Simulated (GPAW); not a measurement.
Runs of GPAW 26.7.0 on MoI. The structure is cubic, space group F-43m (No. 216). The conventional cell has a = 6.358 Å, b = 6.358 Å, c = 6.358 Å, α = 90.00°, β = 90.00°, γ = 90.00°. Mo (site symmetry -43m) has 4 I at 2.75 Å as nearest neighbours. I (site symmetry -43m) is surrounded by 4 Mo at 2.75 Å. The cell was built by a generator and needn't be a form met in nature.

| task | level | potentials or basis | U | cell | band path | band points | optimizer | fmax | max steps | gap on the mesh (eV) | pressure (GPa) | relaxed volume (Å³/atom) |
| --- | --- | --- | --- | --- | --- | --- | --- | --- | --- | --- | --- | --- |
| band structure | RPBE | the program's PAW data sets (release 1.2.1) made for this functional, pw | - | as given | GXWKGLUWLK,UX | 80 | - | - | - | - | (b) | - |
| band structure | r2SCAN | GPAW PAW data sets (gpaw-data 1.2.1), pw | - | as given | GXWKGLUWLK,UX | 80 | - | - | - | - | -7.5 | - |
| band structure | revPBE | the program's PAW data sets (release 1.2.1) made for this functional, pw | - | as given | GXWKGLUWLK,UX | 80 | - | - | - | - | (c) | - |
| band structure | PBE | GPAW PAW data sets (gpaw-data 1.2.1), pw | - | as given | GXWKGLUWLK,UX | 80 | - | - | - | - | -6.9 | - |
| band structure | PBEsol | PAW data sets generated in the run's folder for this functional, pw | - | as given | GXWKGLUWLK,UX | 80 | - | - | - | - | -9.8 | - |
| band structure | LDA | the program's PAW data sets (release 1.2.1) made for this functional, pw | - | as given | GXWKGLUWLK,UX | 80 | - | - | - | - | -11.2 | - |
| relaxation of cell and atoms | PBE+U | GPAW PAW data sets (gpaw-data 1.2.1), pw | Mo d U = 8 eV | relaxed | - | - | BFGS | 0.02 eV/Å | 60 | none | -0.1 | 42.15 |
| relaxation of cell and atoms | PBE+U | GPAW PAW data sets (gpaw-data 1.2.1), pw | Mo d U = 6 eV | relaxed | - | - | BFGS | 0.02 eV/Å | 60 | none | 0.0 | (a) |

Alike in all rows: no spin polarisation; k mesh 7 × 7 × 7; cutoff (eV) 600; smearing fermi-dirac 0.05 eV.

Question: Fill in the values left out.

Answer: (a) 36.41; (b) -5.3; (c) -5.8.

Caveats: an odd number of electrons without spin polarisation forces a metal; a magnetic or distorted state may lie lower; spin-orbit coupling is left out, which moves the levels of the heavy elements (some runs); the real-space grid changes only in steps as the cell moves (some runs); U without spin polarisation on a metal has little footing (some runs); the PAW data sets were made with another functional, which shifts forces and pressure a little (some runs); the volume moved by over 15 % at a fixed basis, so the end points are rough (some runs).

A k mesh can miss the band edges, and the runs leave out spin-orbit coupling on I, Mo.

A gap of «none» marks a metal or a gap under the smearing width.

Wall times with 2 atoms in the input: LDA band structure, 86 s; PBE band structure, 88 s; RPBE band structure, 89 s; revPBE band structure, 90 s; PBEsol band structure, 91 s; PBE+U cell relaxation (2 runs), 92 s to 2.4 min each; r2SCAN band structure, 4.7 min. They ran on one thread of Arm Neoverse V1. The times give a sense of scale, and aren't a controlled comparison. The hosts were shared with other jobs, which can slow a run.
